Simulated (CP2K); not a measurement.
# AlSiH5O2 (SMILES O[SiH2][O][AlH2]) at B3LYP/6-31G(d) (spherical functions)

What is the vertical ionisation energy of AlSiH5O2 at B3LYP/6-31G* (spherical functions)? 

Program for the calculation: CP2K 2026.2.

1 further run of the same task is left out (it didn't finish).

## (1) The system as given

AlSiH5O2 has 9 atoms, charge 0, and is taken as a singlet. SMILES: `O[SiH2][O][AlH2]`. Geometry: relaxed at PBE0-D4/def2-TZVP. This is one conformer, not always the lowest.

Bond lengths: O1–Si2 1.642 Å, Si2–O3 1.619 Å, O3–Al4 1.683 Å, O1–H5 0.958 Å, Si2–H6 1.480 Å, Si2–H7 1.487 Å, Al4–H8 1.580 Å, Al4–H9 1.579 Å. Some angles: O1–Si2–O3 112.5°, Si2–O3–Al4 173.6°, O1–Si2–H6 104.7°, O1–Si2–H7 110.2°, O3–Si2–H6 110.1°, O3–Si2–H7 107.6°, Si2–O1–H5 117.9°, O3–Al4–H8 117.8°, O3–Al4–H9 118.1°, H6–Si2–H7 111.8°.

## (2) The energy at B3LYP/6-31G(d) (spherical functions)

run.inp

```
&GLOBAL
    PROJECT run
    RUN_TYPE ENERGY
    PRINT_LEVEL MEDIUM
&END GLOBAL

&FORCE_EVAL
    METHOD QUICKSTEP
    &DFT
        BASIS_SET_FILE_NAME ./6_31gs.basis
        POTENTIAL_FILE_NAME POTENTIAL
        CHARGE 0
        MULTIPLICITY 1
        ! Quickstep
        &QS
            METHOD GAPW
            EPS_DEFAULT 1.0E-10
        &END QS
        ! real-space grids
        &MGRID
            CUTOFF 280
            REL_CUTOFF 50
            NGRIDS 4
        &END MGRID
        &POISSON
            PERIODIC NONE
            POISSON_SOLVER MULTIPOLE
        &END POISSON
        ! SCF settings
        &SCF
            SCF_GUESS ATOMIC
            EPS_SCF 1.0E-07
            MAX_SCF 150
            ADDED_MOS 10
            &DIAGONALIZATION
                ALGORITHM STANDARD
            &END DIAGONALIZATION
            &MIXING
                METHOD DIRECT_P_MIXING
                ALPHA 0.4
            &END MIXING
        &END SCF
        ! exchange and correlation
        &XC
            &XC_FUNCTIONAL
                &HYB_GGA_XC_B3LYP
                &END HYB_GGA_XC_B3LYP
            &END XC_FUNCTIONAL
            &HF
                FRACTION 0.2
                &SCREENING
                    EPS_SCHWARZ 1.0E-10
                    SCREEN_ON_INITIAL_P F
                &END SCREENING
                &INTERACTION_POTENTIAL
                    POTENTIAL_TYPE COULOMB
                &END INTERACTION_POTENTIAL
                &MEMORY
                    MAX_MEMORY 1050
                &END MEMORY
            &END HF
        &END XC
        &PRINT
            &MOMENTS
                PERIODIC F
                REFERENCE COM
                MAX_MOMENT 1
            &END MOMENTS
            &MO ON
                ENERGIES T
                OCCUPATION_NUMBERS T
                NDIGITS 6
                &EACH
                    QS_SCF 0
                &END EACH
                ADD_LAST NUMERIC
            &END MO
            &LOWDIN ON
            &END LOWDIN
            &HIRSHFELD OFF
            &END HIRSHFELD
            &MO_MOLDEN ON
                NDIGITS 8
            &END MO_MOLDEN
        &END PRINT
    &END DFT
    &SUBSYS
        ! vacuum box
        &CELL
            ABC [angstrom] 10.4 11.7 9.5
            PERIODIC NONE
        &END CELL
        &COORD
            UNIT bohr
            O     -1.5025212     3.4570650    -1.6973520
            Si     0.3269226     2.2614353     0.5043679
            O      0.4739433    -0.7916063     0.3735989
            Al     0.6154838    -3.9315752    -0.1145174
            H     -3.2896352     3.2234948    -1.5323789
            H      2.8461165     3.3690037     0.0094486
            H     -0.6374046     2.9572324     3.0503959
            H     -1.8131922    -5.2831073    -1.2033776
            H      3.1475278    -5.3490588     0.5771224
        &END COORD
        &TOPOLOGY
            &CENTER_COORDINATES
            &END CENTER_COORDINATES
        &END TOPOLOGY
        &KIND O
            BASIS_SET 6-31Gs
            POTENTIAL ALL
            LEBEDEV_GRID 194
            RADIAL_GRID 100
        &END KIND
        &KIND Si
            BASIS_SET 6-31Gs
            POTENTIAL ALL
            LEBEDEV_GRID 194
            RADIAL_GRID 100
        &END KIND
        &KIND Al
            BASIS_SET 6-31Gs
            POTENTIAL ALL
            LEBEDEV_GRID 194
            RADIAL_GRID 100
        &END KIND
        &KIND H
            BASIS_SET 6-31Gs
            POTENTIAL ALL
            LEBEDEV_GRID 194
            RADIAL_GRID 100
        &END KIND
    &END SUBSYS
&END FORCE_EVAL
```

Command:

```bash
$ OMP_NUM_THREADS=1 cp2k.psmp -i run.inp > run.out 2>&1
```

The log of the run, cut to the lines that bear on the results:

```text
CP2K| version string:                                       CP2K version 2026.2
[...]
 GLOBAL| Method name                                                        CP2K
[...]
 GLOBAL| Run type                                                         ENERGY
[...]
 DFT| Spin restricted Kohn-Sham (RKS) calculation                            RKS
 DFT| Multiplicity                                                             1
[...]
 DFT| Charge                                                                   0
[...]
 FUNCTIONAL| HYB_GGA_XC_B3LYP:
[...]
 QS| Method:                                                                GAPW
[...]
 QS| Density cutoff [a.u.]:                                                140.0
[...]
 QS| Relative density cutoff [a.u.]:                                        25.0
[...]
                             - Atoms:                                          9
[...]
                             - Spherical basis functions:                     74
[...]
 Number of electrons:                                                         48
[...]
     1 P_Mix/Diag. 0.40E+00    6.3     0.54209581      -685.7901074814 -6.86E+02
[...]
    15 DIIS/Diag.  0.79E-07    1.7     0.00000002      -685.4955964702  7.96E-13
  *** SCF run converged in    15 steps ***
[...]
  Overlap energy of the core charge distribution:               0.00000023435316
  Self energy of the core charge distribution:               -384.47528373877918
  Core Hamiltonian energy:                                   -304.78939838367313
  Hartree energy:                                             106.43253379389246
  Exchange-correlation energy:                                -15.85798775685124
  Hartree-Fock Exchange energy:                               -11.38244852623049
[...]
                     Mulliken Population Analysis
 #  Atom  Element  Kind  Atomic population                           Net charge
       1     O        1          8.707220                             -0.707220
       2     Si       2         13.204977                              0.795023
       3     O        1          8.630746                             -0.630746
       4     Al       3         12.426956                              0.573044
       5     H        4          0.577794                              0.422206
       6     H        4          1.110292                             -0.110292
       7     H        4          1.126243                             -0.126243
       8     H        4          1.109793                             -0.109793
       9     H        4          1.105978                             -0.105978
 # Total charge                             48.000000                 -0.000000
[...]
  Dipole moment [Debye]
    X= -0.1195849E+01 Y= -0.8594532E+00 Z=  0.4819203E+00  Total=      1.5495036
 ENERGY| Total FORCE_EVAL ( QS ) energy [hartree]           -685.495596470187365
[...]
```

It took 32 s on 1 thread of Arm Neoverse V1, shared host; peak memory 0.63 GiB.

## (3) The doublet cation, same level

qs.inp

```
&GLOBAL
  PROJECT_NAME qs
  RUN_TYPE ENERGY
  PRINT_LEVEL MEDIUM
&END GLOBAL

&FORCE_EVAL
  METHOD QS
  &DFT
    BASIS_SET_FILE_NAME ./6_31gs.basis
    POTENTIAL_FILE_NAME POTENTIAL
    CHARGE 1
    MULTIPLICITY 2
    LSD T
    &QS
      METHOD GAPW
      EPS_DEFAULT 1.0E-10
    &END QS
    # real-space grids
    &MGRID
      CUTOFF 280
      REL_CUTOFF 50
      NGRIDS 4
    &END MGRID
    &POISSON
      PERIODIC NONE
      POISSON_SOLVER MULTIPOLE
    &END POISSON
    &SCF
      SCF_GUESS ATOMIC
      EPS_SCF 1.0E-06
      MAX_SCF 150
      ADDED_MOS 5
      &DIAGONALIZATION
        ALGORITHM STANDARD
      &END DIAGONALIZATION
      &MIXING
        METHOD DIRECT_P_MIXING
        ALPHA 0.4
      &END MIXING
    &END SCF
    &XC
      &XC_FUNCTIONAL
        &HYB_GGA_XC_B3LYP
        &END HYB_GGA_XC_B3LYP
      &END XC_FUNCTIONAL
      # exact exchange
      &HF
        FRACTION 0.2
        &SCREENING
          EPS_SCHWARZ 1.0E-10
          SCREEN_ON_INITIAL_P F
        &END SCREENING
        &INTERACTION_POTENTIAL
          POTENTIAL_TYPE COULOMB
        &END INTERACTION_POTENTIAL
        &MEMORY
          MAX_MEMORY 1050
        &END MEMORY
      &END HF
    &END XC
    # extra output
    &PRINT
      &MOMENTS
        PERIODIC F
        REFERENCE COM
        MAX_MOMENT 1
      &END MOMENTS
      &MO ON
        ENERGIES T
        OCCUPATION_NUMBERS T
        NDIGITS 6
        &EACH
          QS_SCF 0
        &END EACH
        ADD_LAST NUMERIC
      &END MO
      &LOWDIN ON
      &END LOWDIN
      &HIRSHFELD OFF
      &END HIRSHFELD
      &MO_MOLDEN ON
        NDIGITS 8
      &END MO_MOLDEN
    &END PRINT
  &END DFT
  # structure
  &SUBSYS
    &CELL
      ABC [angstrom] 10.4 11.7 9.5
      PERIODIC NONE
    &END CELL
    &COORD
      O     -0.795100     1.829400    -0.898200
      Si     0.173000     1.196700     0.266900
      O      0.250800    -0.418900     0.197700
      Al     0.325700    -2.080500    -0.060600
      H     -1.740800     1.705800    -0.810900
      H      1.506100     1.782800     0.005000
      H     -0.337300     1.564900     1.614200
      H     -0.959500    -2.795700    -0.636800
      H      1.665600    -2.830600     0.305400
    &END COORD
    &TOPOLOGY
      &CENTER_COORDINATES
      &END CENTER_COORDINATES
    &END TOPOLOGY
    &KIND O
      BASIS_SET 6-31Gs
      POTENTIAL ALL
      LEBEDEV_GRID 194
      RADIAL_GRID 100
    &END KIND
    &KIND Si
      BASIS_SET 6-31Gs
      POTENTIAL ALL
      LEBEDEV_GRID 194
      RADIAL_GRID 100
    &END KIND
    &KIND Al
      BASIS_SET 6-31Gs
      POTENTIAL ALL
      LEBEDEV_GRID 194
      RADIAL_GRID 100
    &END KIND
    &KIND H
      BASIS_SET 6-31Gs
      POTENTIAL ALL
      LEBEDEV_GRID 194
      RADIAL_GRID 100
    &END KIND
  &END SUBSYS
&END FORCE_EVAL
```

Command:

```bash
$ OMP_NUM_THREADS=1 cp2k.psmp -i qs.inp -o qs.out
```

The log of the run, cut to the lines that bear on the results:

```text
CP2K| version string:                                       CP2K version 2026.2
[...]
 GLOBAL| Method name                                                        CP2K
[...]
 GLOBAL| Run type                                                         ENERGY
[...]
 DFT| Spin unrestricted (spin-polarized) Kohn-Sham calculation               UKS
 DFT| Multiplicity                                                             2
[...]
 DFT| Charge                                                                   1
[...]
 FUNCTIONAL| HYB_GGA_XC_B3LYP:
[...]
 QS| Method:                                                                GAPW
[...]
 QS| Density cutoff [a.u.]:                                                140.0
[...]
 QS| Relative density cutoff [a.u.]:                                        25.0
[...]
                             - Atoms:                                          9
[...]
                             - Spherical basis functions:                     74
[...]
 Number of electrons:                                                         24
[...]
     1 P_Mix/Diag. 0.40E+00    7.6     0.25515512      -677.3513130883 -6.77E+02
[...]
    31 DIIS/Diag.  0.81E-06    3.0     0.00000057      -685.1238257093 -2.29E-11
  *** SCF run converged in    31 steps ***
[...]
  Overlap energy of the core charge distribution:               0.00000023435313
  Self energy of the core charge distribution:               -384.47528373877918
  Core Hamiltonian energy:                                   -305.11401158866101
  Hartree energy:                                             106.75704151025579
  Exchange-correlation energy:                                -15.57604633766824
  Hartree-Fock Exchange energy:                               -11.30197985805301
[...]
  Ideal and single determinant S**2 :                    0.750000       0.757925
[...]
  Dipole moment [Debye]
    X= -0.4025518E+00 Y= -0.3402458E+01 Z=  0.1056402E+01  Total=      3.5853524
 ENERGY| Total FORCE_EVAL ( QS ) energy [hartree]           -685.123825709322659
[...]
```

It took 1.7 min on 1 thread of Arm Neoverse V1, shared host; peak memory 0.77 GiB.

## (4) Summary of results

At B3LYP/6-31G* (spherical functions):

```
                                          quantity          value
                    singlet AlSiH5O2: total energy  -685.49560 Eh
                   singlet AlSiH5O2: dipole moment         1.55 D
                     singlet AlSiH5O2: HOMO energy       -7.97 eV
                     singlet AlSiH5O2: LUMO energy       -1.26 eV
                   singlet AlSiH5O2: HOMO–LUMO gap        6.71 eV
                      doublet cation: total energy  -685.12383 Eh
doublet cation: HOMO energy (highest over α and β)      -13.37 eV
 doublet cation: LUMO energy (lowest over α and β)      -12.26 eV
                              doublet cation: ⟨S²⟩          0.758
vertical ionisation energy (to the doublet cation)      10.116 eV
```

In words: Removing an electron at fixed nuclei costs 10.12 eV (976 kJ/mol). −ε(HOMO) before ionisation, 7.97 eV, is 2.15 eV below this ionisation energy.
